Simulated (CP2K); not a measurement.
# GFN1-xTB run of C7H12 (1-ethyl-1-cyclopentene)

Aim: the vertical singlet–triplet gap of C7H12 (1-ethyl-1-cyclopentene) at GFN1-xTB, from 2 runs. 

Program for the calculation: CP2K 2026.2.

### 1 Starting point

C7H12: 19 atoms, total charge 0, spin state singlet. SMILES: `CCC1=CCCC1`. Geometry: relaxed at GFN2-xTB. This is one conformer, not always the lowest.

Some bond lengths: C1–C2 1.530 Å, C2–C3 1.495 Å, C3–C4 1.324 Å, C4–C5 1.497 Å, C5–C6 1.542 Å, C3–C7 1.505 Å, C6–C7 1.541 Å, C1–H8 1.088 Å, C1–H9 1.088 Å, C1–H10 1.087 Å, C2–H11 1.092 Å, C2–H12 1.093 Å, C4–H13 1.077 Å, C5–H14 1.093 Å, C5–H15 1.093 Å, C6–H16 1.089 Å. Some angles: C1–C2–C3 111.4°, C2–C3–C4 127.3°, C2–C3–C7 121.1°, C4–C3–C7 111.6°, C3–C4–C5 113.1°, C4–C5–C6 104.2°, C5–C6–C7 106.3°, C3–C7–C6 104.7°, C1–C2–H11 109.1°, C1–C2–H12 109.1°.

### 2 Energy and forces at GFN1-xTB

Input file calc.inp:

```
&GLOBAL
 PROJECT calc
 RUN_TYPE ENERGY_FORCE
 PRINT_LEVEL MEDIUM
&END GLOBAL

&FORCE_EVAL
 METHOD Quickstep
 &DFT
  CHARGE 0
  MULTIPLICITY 1
  &QS
   METHOD XTB
   EPS_DEFAULT 1.0E-10
   &XTB
    GFN_TYPE 1
    CHECK_ATOMIC_CHARGES F
   &END XTB
  &END QS
  &POISSON
   PERIODIC NONE
   POISSON_SOLVER ANALYTIC
  &END POISSON
  &SCF
   SCF_GUESS ATOMIC
   EPS_SCF 1.0E-06
   MAX_SCF 80
   ADDED_MOS 8
   &DIAGONALIZATION
    ALGORITHM STANDARD
   &END DIAGONALIZATION
   &MIXING
    METHOD BROYDEN_MIXING
    ALPHA 0.4
    NBUFFER 8
   &END MIXING
  &END SCF
  &PRINT
   &MOMENTS
    PERIODIC F
    REFERENCE COM
    MAX_MOMENT 1
   &END MOMENTS
   &MO ON
    ENERGIES T
    OCCUPATION_NUMBERS T
    NDIGITS 6
    &EACH
     QS_SCF 0
    &END EACH
    ADD_LAST NUMERIC
   &END MO
   &HIRSHFELD OFF
   &END HIRSHFELD
  &END PRINT
 &END DFT
 ! structure
 &SUBSYS
  &CELL
   ABC [angstrom] 14.1 12.8 11.9
   PERIODIC NONE
  &END CELL
  &COORD
   C     -2.393760    -0.833640    -0.315660
   C     -1.057080    -1.435460     0.123560
   C      0.051100    -0.437260     0.019040
   C      0.945450    -0.330900    -0.951450
   C      1.898940     0.805510    -0.750970
   C      1.452160     1.444130     0.579400
   C      0.244120     0.622890     1.069050
   H     -3.184370    -1.577770    -0.251180
   H     -2.327810    -0.484850    -1.343630
   H     -2.662540     0.008960     0.316820
   H     -0.829120    -2.297380    -0.506880
   H     -1.141990    -1.780310     1.157370
   H      1.018300    -0.973240    -1.812930
   H      2.929860     0.446030    -0.705110
   H      1.840690     1.513260    -1.581780
   H      1.176500     2.487580     0.432940
   H      2.259560     1.417200     1.310160
   H      0.431310     0.165150     2.043440
   H     -0.651320     1.240080     1.167810
  &END COORD
  &TOPOLOGY
   &CENTER_COORDINATES
   &END CENTER_COORDINATES
  &END TOPOLOGY
 &END SUBSYS
 ! extra output
 &PRINT
  &FORCES ON
  &END FORCES
 &END PRINT
&END FORCE_EVAL
```

Run with:

```bash
$ OMP_NUM_THREADS=1 cp2k.psmp calc.inp > calc.out
```

Log:

```text
CP2K| version string:                                       CP2K version 2026.2
[...]
 GLOBAL| Method name                                                        CP2K
[...]
 GLOBAL| Run type                                                   ENERGY_FORCE
[...]
                             - Atoms:                                         19
[...]
                             - Spherical basis functions:                     52
[...]
 Number of electrons:                                                         40
[...]
     1 NoMix/Diag. 0.40E+00    0.0     0.04911234       -21.2722579334 -2.13E+01
[...]
    41 Broy./Diag. 0.40E+00    0.0     0.00000099       -21.2728667689 -1.02E-07
  *** SCF run converged in    41 steps ***
[...]
 TB_DIPOLE| Moment [Debye]         -0.17972666       0.04198951       0.16604572
 TB_DIPOLE| Derivative [a.u.]       0.00000000       0.00000000       0.00000000
[...]
 ENERGY| Total FORCE_EVAL ( QS ) energy [hartree]            -21.272866791259808
 FORCES| Atomic forces [hartree/bohr]
 FORCES|   Atom     x               y               z               |f|
 FORCES|      1 -3.89879415E-04  4.47350561E-04 -3.96769829E-04   7.13831058E-04
 FORCES|      2 -8.60833392E-04 -1.46655921E-03  6.66790044E-04   1.82659219E-03
 FORCES|      3 -1.44608899E-04  1.21545336E-03  8.70454889E-04   1.50197547E-03
 FORCES|      4 -3.98577797E-04 -2.28005750E-03 -2.86648133E-03   3.68432378E-03
 FORCES|      5  1.29102016E-03  1.03443884E-03 -9.51470909E-06   1.65435405E-03
 FORCES|      6 -2.13486879E-04 -8.04080242E-04 -4.23173837E-04   9.33379762E-04
 FORCES|      7 -4.61550136E-04  9.68442364E-04  2.01843971E-03   2.28582764E-03
 FORCES|      8 -8.50038488E-04 -1.64621926E-03  2.47188394E-04   1.86914563E-03
 FORCES|      9  1.60903884E-04  6.63903998E-04 -1.98157428E-03   2.09601890E-03
 FORCES|     10 -2.85113090E-04  1.70154304E-03  1.43566408E-03   2.24447534E-03
 FORCES|     11  5.09543513E-05 -1.83307636E-03 -8.10452979E-04   2.00489384E-03
 FORCES|     12 -3.02208174E-04 -9.16015154E-04  1.16903993E-03   1.51560810E-03
 FORCES|     13  6.96097686E-04 -1.81586793E-03 -3.05230913E-03   3.61918766E-03
[...]
```

It took 0.6 s on 1 thread of Arm Neoverse N1, shared host; peak memory 0.15 GiB.

### 3 The triplet at the same level

Input file job.inp:

```
&GLOBAL
  PROJECT job
  RUN_TYPE ENERGY_FORCE
  PRINT_LEVEL MEDIUM
&END GLOBAL

&FORCE_EVAL
  METHOD QUICKSTEP
  &DFT
    CHARGE 0
    MULTIPLICITY 3
    UNRESTRICTED_KOHN_SHAM T
    &QS
      METHOD XTB
      EPS_DEFAULT 1.0E-10
      &XTB
        GFN_TYPE 1
        CHECK_ATOMIC_CHARGES F
      &END XTB
    &END QS
    &POISSON
      PERIODIC NONE
      POISSON_SOLVER ANALYTIC
    &END POISSON
    &SCF
      SCF_GUESS ATOMIC
      EPS_SCF 1.0E-06
      MAX_SCF 100
      ADDED_MOS 2
      &DIAGONALIZATION
        ALGORITHM STANDARD
      &END DIAGONALIZATION
      &MIXING
        METHOD BROYDEN_MIXING
        ALPHA 0.3
        NBUFFER 8
      &END MIXING
    &END SCF
    &PRINT
      &MOMENTS
        PERIODIC F
        REFERENCE COM
        MAX_MOMENT 1
      &END MOMENTS
      &MO ON
        ENERGIES T
        OCCUPATION_NUMBERS T
        NDIGITS 6
        &EACH
          QS_SCF 0
        &END EACH
        ADD_LAST NUMERIC
      &END MO
      &HIRSHFELD OFF
      &END HIRSHFELD
    &END PRINT
  &END DFT
  &SUBSYS
    &CELL
      ABC [angstrom] 14.1 12.8 11.9
      PERIODIC NONE
    &END CELL
    &COORD
      C     -2.393760    -0.833640    -0.315660
      C     -1.057080    -1.435460     0.123560
      C      0.051100    -0.437260     0.019040
      C      0.945450    -0.330900    -0.951450
      C      1.898940     0.805510    -0.750970
      C      1.452160     1.444130     0.579400
      C      0.244120     0.622890     1.069050
      H     -3.184370    -1.577770    -0.251180
      H     -2.327810    -0.484850    -1.343630
      H     -2.662540     0.008960     0.316820
      H     -0.829120    -2.297380    -0.506880
      H     -1.141990    -1.780310     1.157370
      H      1.018300    -0.973240    -1.812930
      H      2.929860     0.446030    -0.705110
      H      1.840690     1.513260    -1.581780
      H      1.176500     2.487580     0.432940
      H      2.259560     1.417200     1.310160
      H      0.431310     0.165150     2.043440
      H     -0.651320     1.240080     1.167810
    &END COORD
    &TOPOLOGY
      &CENTER_COORDINATES
      &END CENTER_COORDINATES
    &END TOPOLOGY
  &END SUBSYS
  &PRINT
    &FORCES ON
    &END FORCES
  &END PRINT
&END FORCE_EVAL
```

Run with:

```bash
$ OMP_NUM_THREADS=1 cp2k.psmp -i job.inp > job.out 2>&1
```

Log:

```text
CP2K| version string:                                       CP2K version 2026.2
[...]
 GLOBAL| Method name                                                        CP2K
[...]
 GLOBAL| Run type                                                   ENERGY_FORCE
[...]
                             - Atoms:                                         19
[...]
                             - Spherical basis functions:                     52
[...]
 Number of electrons:                                                         21
[...]
     1 NoMix/Diag. 0.30E+00    0.0     0.04832102       -21.0827145101 -2.11E+01
[...]
    26 Broy./Diag. 0.30E+00    0.0     0.00000056       -21.0878284250 -6.13E-07
  *** SCF run converged in    26 steps ***
[...]
 TB_DIPOLE| Moment [Debye]          0.24995835       0.47790306       0.32174203
 TB_DIPOLE| Derivative [a.u.]       0.00000000       0.00000000       0.00000000
[...]
 ENERGY| Total FORCE_EVAL ( QS ) energy [hartree]            -21.087828258396961
 FORCES| Atomic forces [hartree/bohr]
 FORCES|   Atom     x               y               z               |f|
 FORCES|      1 -1.02823646E-02  1.69652717E-03 -3.02246753E-03   1.08508311E-02
 FORCES|      2  1.60827367E-02  4.91551337E-03  7.26317653E-04   1.68328319E-02
 FORCES|      3 -1.40209127E-01 -1.73043081E-02  1.55345838E-01   2.09977065E-01
 FORCES|      4  1.41624987E-01  2.02032107E-02 -1.50573506E-01   2.07697345E-01
 FORCES|      5 -1.35744302E-02 -9.30384860E-03  4.68255058E-03   1.71100273E-02
 FORCES|      6 -1.05272918E-03 -2.31796814E-03 -1.14614400E-03   2.79192784E-03
 FORCES|      7  3.51913050E-03 -5.73204453E-03 -1.07071334E-02   1.26444976E-02
 FORCES|      8 -1.57030687E-03 -1.94259346E-03  1.11933656E-04   2.50041240E-03
 FORCES|      9  4.16977093E-04  3.28531697E-04 -1.17901114E-03   1.29300822E-03
 FORCES|     10  7.59013473E-04  1.02734615E-03  1.23369111E-03   1.77581962E-03
 FORCES|     11 -4.55585861E-04 -1.76411901E-03 -1.81847030E-03   2.57420057E-03
 FORCES|     12 -3.15591316E-03 -8.29806551E-04  2.47885692E-03   4.09793831E-03
 FORCES|     13  9.63088645E-04 -1.54957234E-03 -2.97958458E-03   3.49380000E-03
[...]
```

It took 0.62 s on 1 thread of Arm Neoverse N1, shared host; peak memory 0.15 GiB.

### 4 Summary of results

Level: GFN1-xTB.

```
                                          quantity          value
                             singlet: total energy   -21.27287 Eh
singlet: dipole moment (from atomic charges alone)         0.25 D
                              singlet: HOMO energy      -11.13 eV
                              singlet: LUMO energy       -6.13 eV
                            singlet: HOMO–LUMO gap        5.00 eV
                        singlet: dispersion energy  -19.98 kJ/mol
                 singlet: largest force on an atom     0.189 eV/Å
                             triplet: total energy   -21.08783 Eh
triplet: dipole moment (from atomic charges alone)         0.63 D
       triplet: HOMO energy (highest over α and β)       -5.88 eV
                        triplet: dispersion energy  -19.98 kJ/mol
                 triplet: largest force on an atom    10.797 eV/Å
  vertical energy of the triplet above the singlet       5.035 eV
```

**Reading.** The method runs without spin polarisation, so open shells lack the exchange term that lowers high spin: such gaps come out too high and can have the wrong sign. At this shape the triplet lies 5.04 eV (116 kcal/mol) above the singlet. The dipole (singlet) comes from point charges on the atoms alone, without atomic dipoles, so it is partial. The dipole (triplet) comes from point charges on the atoms alone, without atomic dipoles, so it is partial.
